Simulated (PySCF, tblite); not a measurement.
# C₅H₉OPSe: geometry, infrared bands and NMR shifts

What infrared bands and NMR shifts should C₅H₉OPSe (`C=C[C@@H]1C[P@@]1(=[Se])CO`) show?

Programs: tblite 0.8.0 and PySCF 2.14.0, with density-fitted response routines of our own. Each step states its level of theory. These are calculated values for one molecule in the gas phase, unless marked as measured. Atoms are numbered from 0 throughout.

## Step 1: The starting structure

17 atoms, charge 0, multiplicity 1; geometry from: force field or distance geometry start.

Bonds of the start (Å): C0–C1 1.34, C1–C2 1.46, C2–C3 1.51, C3–P4 1.85, P4–Se5 1.90, P4–C6 1.82, C6–O7 1.42, P4–C2 1.79, C0–H8 1.09, C0–H9 1.08, C1–H10 1.10, C2–H11 1.12, C3–H12 1.09, C3–H13 1.11, C6–H14 1.10, C6–H15 1.08, O7–H16 0.98.

## Step 2: Geometry optimisation with GFN2-xTB

Job settings and geometry (Å):

```
{"job": {"kind": "relax", "xc": "GFN2-xTB", "basis": "xTB"}, "charge": 0, "multiplicity": 1}
C      2.740200    -0.794900     0.213300
C      2.050400     0.300500    -0.141400
C      0.603500     0.329000    -0.355900
C     -0.152800     1.331000     0.484500
P     -0.562900    -0.446600     0.760900
Se     0.096600    -1.847200     1.865000
C     -2.287200    -0.720800     0.242300
O     -3.072300     0.235900     0.931500
H      2.268200    -1.770200     0.364100
H      3.809600    -0.696400     0.359400
H      2.626500     1.229200    -0.257100
H      0.325400     0.378800    -1.436300
H     -0.867800     1.958100    -0.051400
H      0.310400     1.793300     1.376400
H     -2.585500    -1.718400     0.602700
H     -2.438000    -0.651700    -0.827400
H     -2.871300     1.102400     0.509100
```

Started as:

```sh
$ OMP_NUM_THREADS=1 python probes_run.py task.json out
```

One launch serves the whole session: the jobs run in the order shown.

The log of the run:

```text
step      E/eV     max force
  0    -678.87842    7.782
  1    -679.48991    2.555
  2    -679.60685    1.513
  3    -679.71509    0.925
  4    -679.76822    0.693
  5    -679.81347    0.487
  6    -679.84116    0.467
  7    -679.86175    0.558
  8    -679.88116    0.529
  9    -679.90151    0.361
 10    -679.91997    0.364
 11    -679.93679    0.342
 12    -679.95264    0.360
 13    -679.96232    0.232
 14    -679.96805    0.172
 15    -679.97380    0.203
 16    -679.98066    0.306
 17    -679.99005    0.350
 18    -680.00153    0.294
 19    -680.01298    0.263
 20    -680.02185    0.228
 21    -680.02881    0.252
 22    -680.03501    0.221
 23    -680.04015    0.206
 24    -680.04405    0.157
 25    -680.04718    0.210
 26    -680.05047    0.251
 27    -680.05384    0.202
 28    -680.05675    0.126
 29    -680.05931    0.114
 30    -680.06198    0.149
 31    -680.06500    0.150
 32    -680.06816    0.141
 33    -680.07078    0.109
 34    -680.07274    0.117
 35    -680.07454    0.102
 36    -680.07640    0.151
 37    -680.07837    0.145
 38    -680.08019    0.102
 39    -680.08157    0.084
 40    -680.08261    0.076
 41    -680.08364    0.094
 42    -680.08461    0.088
 43    -680.08529    0.079
 44    -680.08577    0.051
 45    -680.08617    0.053
 46    -680.08676    0.077
 47    -680.08749    0.106
 48    -680.08853    0.096
 49    -680.08942    0.098
 50    -680.09011    0.079
 51    -680.09061    0.058
 52    -680.09108    0.058
 53    -680.09151    0.043
 54    -680.09188    0.046
 55    -680.09225    0.056
 56    -680.09271    0.081
 57    -680.09330    0.080
 58    -680.09397    0.054
 59    -680.09462    0.051
 60    -680.09528    0.066
 61    -680.09606    0.081
 62    -680.09699    0.074
 63    -680.09788    0.063
 64    -680.09861    0.064
 65    -680.09925    0.062
 66    -680.09993    0.076
 67    -680.10068    0.073
 68    -680.10143    0.080
 69    -680.10209    0.075
 70    -680.10280    0.092
 71    -680.10362    0.060
 72    -680.10451    0.051
 73    -680.10493    0.059
 74    -680.10554    0.052
 75    -680.10604    0.059
 76    -680.10653    0.060
 77    -680.10701    0.064
 78    -680.10755    0.069
 79    -680.10834    0.083
 80    -680.10899    0.058
 81    -680.10980    0.066
 82    -680.11071    0.073
 83    -680.11189    0.082
 84    -680.11317    0.197
 85    -680.11407    0.163
 86    -680.11569    0.105
 87    -680.11762    0.071
 88    -680.11909    0.135
 89    -680.12000    0.172
 90    -680.12083    0.131
 91    -680.12203    0.064
 92    -680.12277    0.068
 93    -680.12367    0.081
 94    -680.12426    0.081
 95    -680.12496    0.068
 96    -680.12538    0.151
 97    -680.12645    0.067
 98    -680.12718    0.058
 99    -680.12810    0.059
100    -680.12861    0.071
101    -680.12941    0.069
102    -680.13001    0.056
103    -680.13059    0.079
104    -680.13115    0.051
105    -680.13166    0.063
106    -680.13202    0.041
107    -680.13217    0.046
108    -680.13229    0.025
109    -680.13244    0.022
110    -680.13261    0.036
111    -680.13282    0.054
112    -680.13305    0.044
113    -680.13332    0.037
114    -680.13359    0.051
115    -680.13384    0.053
116    -680.13411    0.051
117    -680.13454    0.055
118    -680.13501    0.062
119    -680.13584    0.065
120    -680.13692    0.084
121    -680.13780    0.101
122    -680.12798    0.521
123    -680.13857    0.067
124    -680.13898    0.061
125    -680.13918    0.307
126    -680.14052    0.054
127    -680.14091    0.072
128    -680.14140    0.145
129    -680.14186    0.109
130    -680.14238    0.045
131    -680.14300    0.048
132    -680.14368    0.073
133    -680.14425    0.103
134    -680.14519    0.164
135    -680.14577    0.202
136    -680.14712    0.080
137    -680.14849    0.179
138    -680.15033    0.146
139    -680.15280    0.153
140    -680.15582    0.130
141    -680.15457    0.597
142    -680.16350    0.118
143    -680.16893    0.146
144    -680.17239    0.514
145    -680.18089    0.154
146    -680.18668    0.250
147    -680.18703    0.536
148    -680.19815    0.280
149    -680.20322    0.342
150    -680.20626    0.473
151    -680.21670    0.161
152    -680.22034    0.495
153    -680.23008    0.370
154    -680.23910    0.186
155    -680.25056    0.176
156    -680.24818    0.652
157    -680.25960    0.285
158    -680.26343    0.233
159    -680.26782    0.156
160    -680.27056    0.217
161    -680.27370    0.269
162    -680.27602    0.158
163    -680.27799    0.127
164    -680.28042    0.119
165    -680.28304    0.137
166    -680.28508    0.110
167    -680.28719    0.173
168    -680.28919    0.141
169    -680.29099    0.161
170    -680.29302    0.145
171    -680.29572    0.121
172    -680.29793    0.163
173    -680.29988    0.127
174    -680.30164    0.090
175    -680.30326    0.108
176    -680.30463    0.098
177    -680.30560    0.074
178    -680.30621    0.076
179    -680.30664    0.054
180    -680.30717    0.032
181    -680.30743    0.052
182    -680.30763    0.030
183    -680.30780    0.030
184    -680.30795    0.024
185    -680.30807    0.021
186    -680.30818    0.021
187    -680.30827    0.029
188    -680.30836    0.034
189    -680.30847    0.045
190    -680.30861    0.046
191    -680.30881    0.045
192    -680.30904    0.051
193    -680.30924    0.041
194    -680.30941    0.042
195    -680.30957    0.038
196    -680.30976    0.034
197    -680.31003    0.037
198    -680.31042    0.051
199    -680.31093    0.058
200    -680.31153    0.065
201    -680.31219    0.094
202    -680.31292    0.066
203    -680.31365    0.070
204    -680.31408    0.110
205    -680.31480    0.080
206    -680.31555    0.052
207    -680.31642    0.067
208    -680.31689    0.044
209    -680.31737    0.054
210    -680.31766    0.035
211    -680.31785    0.051
212    -680.31801    0.040
213    -680.31813    0.042
214    -680.31826    0.035
215    -680.31838    0.034
216    -680.31850    0.025
217    -680.31861    0.026
218    -680.31874    0.029
219    -680.31891    0.032
220    -680.31911    0.027
221    -680.31925    0.022
222    -680.31936    0.021
223    -680.31944    0.022
224    -680.31953    0.021
225    -680.31960    0.020
226    -680.31967    0.023
227    -680.31973    0.023
228    -680.31981    0.028
229    -680.31992    0.034
230    -680.32006    0.040
231    -680.32020    0.042
232    -680.32033    0.030
233    -680.32043    0.023
234    -680.32049    0.017
235    -680.32053    0.015
236    -680.32057    0.014
237    -680.32059    0.013
238    -680.32061    0.011
239    -680.32062    0.010
```

The steps of the relaxation: (not every step is listed)

```csv
step,energy from step 0 (eV),largest force (eV/Å)
0,0.0000,7.7815
1,-0.6115,2.5547
2,-0.7284,1.5126
3,-0.8367,0.9250
4,-0.8898,0.6933
5,-0.9351,0.4871
6,-0.9627,0.4669
7,-0.9833,0.5580
8,-1.0027,0.5292
30,-1.1836,0.1485
52,-1.2127,0.0578
74,-1.2271,0.0517
96,-1.2470,0.1514
118,-1.2566,0.0620
140,-1.2774,0.1299
162,-1.3976,0.1576
184,-1.4295,0.0244
206,-1.4371,0.0525
228,-1.4414,0.0275
234,-1.4421,0.0173
235,-1.4421,0.0153
236,-1.4421,0.0141
237,-1.4422,0.0129
238,-1.4422,0.0110
239,-1.4422,0.0103
```

Close pairs (by a distance rule), those that changed most:

```csv
bond,before (Å),after (Å),change (Å)
P4–Se5,1.901,2.097,+0.195
C2–P4,1.791,1.852,+0.061
P4–C6,1.821,1.875,+0.054
C2–C3,1.511,1.544,+0.033
C2–H11,1.117,1.086,-0.031
C6–O7,1.417,1.387,-0.029
C3–P4,1.845,1.818,-0.027
C3–H13,1.106,1.083,-0.023
```

The final coordinates are the input of the step that follows.

## Step 3: Vibrational analysis with GFN2-xTB

Job settings and geometry (Å):

```
{"job": {"kind": "ir", "xc": "GFN2-xTB", "basis": "xTB"}, "charge": 0, "multiplicity": 1}
C      2.823223    -1.044885    -0.089199
C      1.971424    -0.133439     0.354080
C      0.649897     0.103598    -0.231267
C      0.065700     1.532104    -0.193356
P     -0.764629     0.372291     0.933700
Se    -0.656477     0.440355     3.026432
C     -2.388448    -0.186584     0.181160
O     -2.796741    -1.369101     0.781061
H      2.593508    -1.671338    -0.935695
H      3.780625    -1.198116     0.376020
H      2.217184     0.481293     1.211333
H      0.437173    -0.472757    -1.126250
H     -0.433315     1.877618    -1.089044
H      0.698682     2.281652     0.265092
H     -2.254058    -0.382089    -0.885270
H     -3.118903     0.626936     0.319011
H     -2.831841    -1.245507     1.741743
```

The log of the run:

```text
mode    cm-1     km/mol
  1      37.8      2.30
  2      61.5      1.38
  3      81.4      2.87
  4     105.8      1.33
  5     134.4      3.37
  6     157.1      5.31
  7     242.5      2.39
  8     300.7      4.01
  9     328.1      3.03
 10     388.3     81.29
 11     398.4    141.02
 12     430.7      6.43
 13     612.4     29.31
 14     654.3     16.63
 15     697.5      6.21
 16     720.3     39.31
 17     788.3     51.55
 18     822.1     69.09
 19     876.1     11.04
 20     887.7      6.85
 21     939.8     37.27
 22     978.7     19.85
 23    1008.7      1.86
 24    1017.1     17.42
 25    1070.2    125.66
 26    1086.5     41.74
 27    1103.2     25.13
 28    1176.8     17.69
 29    1221.9      9.55
 30    1231.5     11.34
 31    1298.2     14.66
 32    1302.1    113.37
 33    1383.4      4.54
 34    1410.2      2.84
 35    1413.4      2.36
 36    1686.0     14.40
 37    2829.4     23.52
 38    2960.2      6.96
 39    3006.6      7.44
 40    3039.6      2.04
 41    3049.7     14.36
 42    3060.2     13.52
 43    3102.2     18.87
 44    3140.5     21.85
 45    3441.0     18.49
```

The strongest bands and the atoms that carry them (share of the mass-weighted mode):

```csv
cm⁻¹,km/mol,atoms
388,81.3,"H16 45 %, P4 15 %, Se5 14 %"
398,141.0,"H16 42 %, O7 13 %, C6 12 %"
720,39.3,"P4 29 %, C3 27 %, C2 16 %, H12 14 %"
788,51.5,"H13 24 %, H12 22 %, C3 15 %, P4 13 %"
822,69.1,"H14 29 %, H15 27 %, C6 20 %"
1070,125.7,"O7 36 %, C6 28 %, H14 21 %"
1086,41.7,"C2 26 %, C3 21 %, H11 17 %, H13 11 %"
1302,113.4,"H16 51 %, H14 19 %"
```

## Step 4: Nuclear shieldings: PBE0/pcSseg-1

Settings changed since step 3:

```diff
@@ -1,2 +1,2 @@
-{"job": {"kind": "ir", "xc": "GFN2-xTB", "basis": "xTB"}, "charge": 0, "multiplicity": 1}
+{"job": {"kind": "nmr", "xc": "PBE0", "basis": "pcSseg-1"}, "charge": 0, "multiplicity": 1}
 C      2.823223    -1.044885    -0.089199
```

Method: GIAO PBE0/pcSseg-1 NMR shielding, non-relativistic, gas phase.

The log of the run:

```text
coarse grid: 67072 points
cycle   1  E = -3012.8954835127  dE =  2.150e-01  |g| = 9.206e-01  |ddm| = 4.012e+00
cycle   2  E = -3012.7816724231  dE =  1.138e-01  |g| = 1.048e+00  |ddm| = 1.865e+00
cycle   3  E = -3012.9894221028  dE = -2.077e-01  |g| = 2.812e-01  |ddm| = 1.449e+00
cycle   4  E = -3013.0044314279  dE = -1.501e-02  |g| = 7.550e-02  |ddm| = 3.573e-01
cycle   5  E = -3013.0054703932  dE = -1.039e-03  |g| = 3.246e-02  |ddm| = 1.373e-01
cycle   6  E = -3013.0057801824  dE = -3.098e-04  |g| = 5.871e-03  |ddm| = 4.962e-02
cycle   7  E = -3013.0057874313  dE = -7.249e-06  |g| = 2.025e-03  |ddm| = 6.829e-03
final grid: 140600 points
cycle   8  E = -3013.0058199726  dE =  1.682e-06  |g| = 3.288e-03  |ddm| = 8.387e-03
cycle   9  E = -3013.0058150743  dE =  4.898e-06  |g| = 5.457e-03  |ddm| = 1.192e-02
cycle  10  E = -3013.0058230303  dE = -7.956e-06  |g| = 2.584e-04  |ddm| = 7.165e-03
cycle  11  E = -3013.0058230452  dE = -1.483e-08  |g| = 5.729e-05  |ddm| = 3.020e-04
cycle  12  E = -3013.0058230459  dE = -7.485e-10  |g| = 1.303e-05  |ddm| = 8.779e-05
converged SCF energy = -3013.0058230459

GIAO shielding tensors (ppm)
atom      isotropic    diamagn.    paramagn.     s11        s22        s33       span
  0 C       62.385     253.649    -191.264    -53.139     79.561    160.733    213.872
  1 C       42.489     253.089    -210.600    -78.027     53.803    151.692    229.719
  2 C      149.484     256.992    -107.508    111.772    150.355    186.326     74.554
  3 C      165.671     259.566     -93.896    139.560    168.716    188.736     49.176
  4 P      392.786     966.334    -573.548    210.549    243.461    724.348    513.799
  5 Se    2459.224    3001.330    -542.106   2060.392   2442.869   2874.410    814.018
  6 C      114.917     249.849    -134.932     91.413    115.858    137.480     46.067
  7 O      318.861     386.237     -67.375    278.471    311.337    366.776     88.305
  8 H       26.048      31.674      -5.626     21.880     25.173     31.092      9.212
  9 H       26.064      28.049      -1.985     22.534     24.910     30.747      8.213
 10 H       25.760      31.093      -5.333     22.218     23.491     31.571      9.354
 11 H       29.306      35.024      -5.718     24.106     28.073     35.740     11.635
 12 H       30.128      32.711      -2.583     25.029     26.727     38.628     13.600
 13 H       30.462      32.483      -2.021     25.735     28.228     37.423     11.688
 14 H       27.902      31.142      -3.240     23.653     28.114     31.938      8.285
 15 H       27.308      28.604      -1.296     21.485     27.477     32.962     11.477
 16 H       29.313      30.760      -1.447     17.958     30.245     39.736     21.779
```

Run time: 1.9 min. Hardware: 1 thread, shared host.

The references, computed at this level on geometries of the same kind, shield at (ppm): 1H TMS 31.72, 13C TMS 186.9, 17O H2O 336.1, 31P H3PO4 318.4, 77Se Me2Se 1758. Their shielding less the atom's gives the shift. The references are single molecules in the gas phase, so shifts against H2O, NH3, PH3, H3PO4 or CFCl3 are not on the usual liquid scales and can be off by tens of ppm.

```csv
atoms,environment,σ (ppm),δ (ppm)
C1,alkene CH,42.5,144.4
C0,terminal =CH2 carbon,62.4,124.5
C6,sp3 CH2 bonded to O and P,114.9,72.0
C2,three-membered-ring carbon,149.5,37.4
C3,three-membered-ring carbon,165.7,21.3
H10,hydrogen on an alkene CH,25.76,5.96
H8,hydrogen on a terminal =CH2 carbon,26.05,5.67
H9,hydrogen on a terminal =CH2 carbon,26.06,5.65
H15,hydrogen on an sp3 CH2 bonded to O and P,27.31,4.41
H14,hydrogen on an sp3 CH2 bonded to O and P,27.90,3.82
H11,hydrogen on a three-membered-ring carbon,29.31,2.41
H16,hydrogen on an alcohol oxygen,29.31,2.40
H12,hydrogen on a three-membered-ring carbon,30.13,1.59
H13,hydrogen on a three-membered-ring carbon,30.46,1.26
P4,"phosphorus bonded to 3 C, Se, in a 3-membered ring",392.8,-74.4
Se5,selenium bonded to P,2459,-701
O7,alcohol oxygen,318.9,17.2
```

Charges from the same density, by scheme (e):

```csv
atoms,Mulliken,IAO,Hirshfeld,ESP fit
C0,-0.13,-0.32,-0.10,-0.43
C1,-0.10,-0.13,-0.04,-0.22
C2,-0.39,-0.29,-0.06,0.15
C3,-0.30,-0.49,-0.12,-0.45
P4,0.46,0.85,0.27,-0.02
Se5,-0.41,-0.51,-0.28,-0.25
C6,-0.06,-0.22,-0.02,0.13
O7,-0.43,-0.53,-0.22,-0.53
```

Mayer bond orders: C0–C1 1.96, C1–C2 1.03, C2–C3 0.86, C3–P4 0.87, P4–Se5 1.54, P4–C6 0.90, C6–O7 0.98, P4–C2 0.81.

Ring of atoms C2, C3, P4: NICS(0) -27.1, NICS(1) -6.7, NICS(1)zz -14.1 ppm (means of both faces).

In rings of three or four atoms NICS is ruled by the nearby σ bonds, so it says little on aromaticity.

## Step 5: What came out

```
                                 quantity                                                     value
strongest single infrared mode (GFN2-xTB)                                      398 cm⁻¹, 141 km/mol
             zero-point energy (GFN2-xTB)                                             79.6 kcal/mol
   13C shifts against TMS (PBE0/pcSseg-1)                        144.4, 124.5, 72.0, 37.4, 21.3 ppm
    1H shifts against TMS (PBE0/pcSseg-1)  5.96, 5.67, 5.65, 4.41, 3.82, 2.41, 2.40, 1.59, 1.26 ppm
 31P shifts against H3PO4 (PBE0/pcSseg-1)                                                 -74.4 ppm
77Se shifts against Me2Se (PBE0/pcSseg-1)                                                  -701 ppm
   17O shifts against H2O (PBE0/pcSseg-1)                                                  17.2 ppm
```

**Reading.** The optimisation took 239 steps and gained 1.442 eV; among the close pairs (by a distance rule), P4–Se5 changed most, from 1.901 to 2.097 Å. No mode is imaginary among the 45: a minimum at this level. The strongest single mode, at 398 cm⁻¹, has its largest shares on H16, O7 and C6 (the list is cut at 3 atoms). Unscaled tight-binding wavenumbers are off by several per cent, some by more. Its intensities can rank the bands wrongly. C1 (alkene CH) lies farthest downfield among carbon, at 144.4 ppm; as expected for a trigonal carbon in a double bond. The most deshielded hydrogen is H10 (hydrogen on an alkene CH), at 5.96 ppm: a vinylic proton, deshielded by the sp2 carbon and the C=C anisotropy. At PBE0/pcSseg-1: Shielding is most anisotropic at Se5 (span 814 ppm, paramagnetic term -542 ppm). Spin-orbit coupling is left out, which matters for shieldings and couplings at and beside the heavy atoms.
